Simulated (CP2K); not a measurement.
# PM6 run of Si2NH6F (SMILES F[SiH2]N[SiH3])

Aim: the vertical ionisation energy of Si2NH6F at PM6, from 2 runs. 

The calculation is run with CP2K 2026.2.

2 further runs of the same task are left out: 2 set aside as unsound or not needed.

## 1. The structure to begin with

Si2NH6F has 10 atoms, charge 0, and is taken as a singlet. As SMILES, `F[SiH2]N[SiH3]`. The shape is that of a PBE0-D4/def2-TZVP optimisation. This is one conformer, not always the lowest.

Bond lengths: F1–Si2 1.602 Å, Si2–N3 1.706 Å, N3–Si4 1.733 Å, Si2–H5 1.480 Å, Si2–H6 1.478 Å, N3–H7 1.011 Å, Si4–H8 1.487 Å, Si4–H9 1.487 Å, Si4–H10 1.483 Å. Some angles: F1–Si2–N3 112.6°, Si2–N3–Si4 128.2°, F1–Si2–H5 106.0°, F1–Si2–H6 106.5°, N3–Si2–H5 109.3°, N3–Si2–H6 108.9°, Si2–N3–H7 115.6°, Si4–N3–H7 115.9°, N3–Si4–H8 110.9°, N3–Si4–H9 112.0°.

## 2. A single-point energy at PM6

qs.inp

```
&GLOBAL
  PROJECT_NAME qs
  RUN_TYPE ENERGY
  PRINT_LEVEL MEDIUM
&END GLOBAL

&FORCE_EVAL
  METHOD QS
  &DFT
    &QS
      METHOD PM6
      EPS_DEFAULT 1.0E-10
      &SE
        &COULOMB
          CUTOFF [angstrom] 50
          RC_RANGE [angstrom] 0
        &END COULOMB
        &EXCHANGE
          CUTOFF [angstrom] 50
          RC_RANGE [angstrom] 0
        &END EXCHANGE
      &END SE
    &END QS
    &POISSON
      PERIODIC NONE
      POISSON_SOLVER ANALYTIC
    &END POISSON
    ! SCF settings
    &SCF
      SCF_GUESS ATOMIC
      EPS_SCF 1.0E-07
      MAX_SCF 30
      &OT
        MINIMIZER DIIS
        PRECONDITIONER FULL_ALL
      &END OT
      &OUTER_SCF
        EPS_SCF 1.0E-07
        MAX_SCF 5
      &END OUTER_SCF
    &END SCF
    ! extra output
    &PRINT
      &MOMENTS
        PERIODIC F
        REFERENCE COM
        MAX_MOMENT 1
      &END MOMENTS
      &MO_CUBES
        NLUMO 1
        NHOMO -1
        WRITE_CUBE F
      &END MO_CUBES
      &HIRSHFELD OFF
      &END HIRSHFELD
    &END PRINT
  &END DFT
  ! atoms, cell and kinds
  &SUBSYS
    &CELL
      ABC 15 16.8 15.6
      PERIODIC NONE
    &END CELL
    &COORD
      F      6.023500     9.545600     6.015850
      Si     7.210000     9.853100     7.046650
      N      8.099800     8.456500     7.456650
      Si     7.779800     7.315200     8.721250
      H      8.102200    10.818500     6.365850
      H      6.574900    10.390700     8.268450
      H      8.849300     8.215100     6.822550
      H      8.976500     7.129200     9.584150
      H      7.398700     5.981500     8.184550
      H      6.660600     7.868000     9.522850
    &END COORD
  &END SUBSYS
&END FORCE_EVAL
```

Started as:

```
OMP_NUM_THREADS=1 cp2k.psmp -i qs.inp -o qs.out
```

Log:

```text
CP2K| version string:                                       CP2K version 2026.2
[...]
 GLOBAL| Method name                                                        CP2K
[...]
 GLOBAL| Run type                                                         ENERGY
[...]
                             - Atoms:                                         10
[...]
                             - Spherical basis functions:                     32
[...]
 Number of electrons:                                                         26
[...]
     1 OT DIIS     0.15E+00    0.0     0.36157849       -26.9262638704 -2.69E+01
[...]
     9 OT DIIS     0.15E+00    0.0     0.00000008       -32.3903312313 -1.83E-11
  *** SCF run converged in     9 steps ***
  Core-core repulsion energy [eV]:                           1374.22502278480147
  Core Hamiltonian energy [eV]:                             -1434.47411582192763
  Two-electron integral energy [eV]:                        -1642.27328667486222
  Electronic energy [eV]:                                   -2255.61075915935862
  Total energy [eV]:                                         -881.38573637455715
  Atomic reference energy [eV]:                               876.12321080764877
  Heat of formation [kcal/mol]:                              -121.35673216735519
[...]
 SE_DIPOLE| Moment [Debye]         -1.93007873       0.44675129      -0.27050303
 SE_DIPOLE| Derivative [a.u.]       0.00000000       0.00000000       0.00000000
 *** WARNING in qs_scf_post_se.F:140 :: Printing of MO cube files not ***
 *** implemented for Semi-Empirical method.                           ***
 ENERGY| Total FORCE_EVAL ( QS ) energy [hartree]            -32.390331231250357
[...]
```

Wall time 1.5 s (1 thread of AMD EPYC 7R43 (Zen 3), shared host); peak memory 0.18 GiB.

## 3. The doublet cation at the same level

qs.inp

```
&GLOBAL
  PROJECT qs
  RUN_TYPE ENERGY
  PRINT_LEVEL MEDIUM
&END

&FORCE_EVAL
  METHOD Quickstep
  &DFT
    CHARGE 1
    MULTIPLICITY 2
    UKS T
    # Quickstep
    &QS
      METHOD PM6
      EPS_DEFAULT 1.0E-10
      &SE
        &COULOMB
          CUTOFF [angstrom] 50
          RC_RANGE [angstrom] 0
        &END
        &EXCHANGE
          CUTOFF [angstrom] 50
          RC_RANGE [angstrom] 0
        &END
      &END
    &END
    # cluster boundary conditions
    &POISSON
      PERIODIC NONE
      POISSON_SOLVER ANALYTIC
    &END
    &SCF
      SCF_GUESS ATOMIC
      EPS_SCF 1.0E-07
      MAX_SCF 100
      ADDED_MOS 4
      &DIAGONALIZATION
        ALGORITHM STANDARD
      &END
      &MIXING
        METHOD DIRECT_P_MIXING
        ALPHA 0.4
      &END
    &END
    # extra output
    &PRINT
      &MOMENTS
        PERIODIC F
        REFERENCE COM
        MAX_MOMENT 1
      &END
      &MO ON
        ENERGIES T
        OCCUPATION_NUMBERS T
        NDIGITS 6
        &EACH
          QS_SCF 0
        &END
        ADD_LAST NUMERIC
      &END
      &HIRSHFELD OFF
      &END
    &END
  &END
  &SUBSYS
    &CELL
      ABC [angstrom] 15 16.8 15.6
      PERIODIC NONE
    &END
    &COORD
      F      6.023500     9.545600     6.015850
      Si     7.210000     9.853100     7.046650
      N      8.099800     8.456500     7.456650
      Si     7.779800     7.315200     8.721250
      H      8.102200    10.818500     6.365850
      H      6.574900    10.390700     8.268450
      H      8.849300     8.215100     6.822550
      H      8.976500     7.129200     9.584150
      H      7.398700     5.981500     8.184550
      H      6.660600     7.868000     9.522850
    &END
  &END
&END
```

Started as:

```
OMP_NUM_THREADS=1 cp2k.psmp -i qs.inp -o qs.out
```

Log:

```text
CP2K| version string:                                       CP2K version 2026.2
[...]
 GLOBAL| Method name                                                        CP2K
[...]
 GLOBAL| Run type                                                         ENERGY
[...]
                             - Atoms:                                         10
[...]
                             - Spherical basis functions:                     32
[...]
 Number of electrons:                                                         13
[...]
     1 P_Mix/Diag. 0.40E+00    0.0     0.34194840       -26.4673420534 -2.65E+01
[...]
    50 DIIS/Diag.  0.58E-07    0.0     0.00000010       -32.0193699047 -1.21E-13
  *** SCF run converged in    50 steps ***
  Core-core repulsion energy [eV]:                           1374.22502278480147
  Core Hamiltonian energy [eV]:                             -1399.54521133080448
  Two-electron integral energy [eV]:                        -1691.94235355129263
  Electronic energy [eV]:                                   -2245.51638810645090
  Total energy [eV]:                                         -871.29136532164921
  Atomic reference energy [eV]:                               876.12321080764877
  Heat of formation [kcal/mol]:                               111.42501277441906
[...]
 SE_DIPOLE| Moment [Debye]         -4.33717588       3.06162280      -2.12302841
 SE_DIPOLE| Derivative [a.u.]       0.00000000       0.00000000       0.00000000
 ENERGY| Total FORCE_EVAL ( QS ) energy [hartree]            -32.019369904692326
[...]
```

It took 1.3 s on 1 thread of AMD EPYC 7R43 (Zen 3), shared host; peak memory 0.18 GiB.

## 4. What came out

At PM6:

| quantity | value |
| --- | --- |
| singlet Si2NH6F: total energy | -32.39033 Eh |
| singlet Si2NH6F: dipole moment | 2.00 D |
| singlet Si2NH6F: heat of formation | -121.4 kcal/mol |
| doublet cation: total energy | -32.01937 Eh |
| doublet cation: HOMO energy (highest over α and β) | -15.29 eV |
| doublet cation: LUMO energy (lowest over α and β) | -9.55 eV |
| doublet cation: heat of formation | 111.4 kcal/mol |
| vertical ionisation energy (to the doublet cation) | 10.094 eV |

In words: Removing an electron at fixed nuclei costs 10.09 eV (974 kJ/mol).
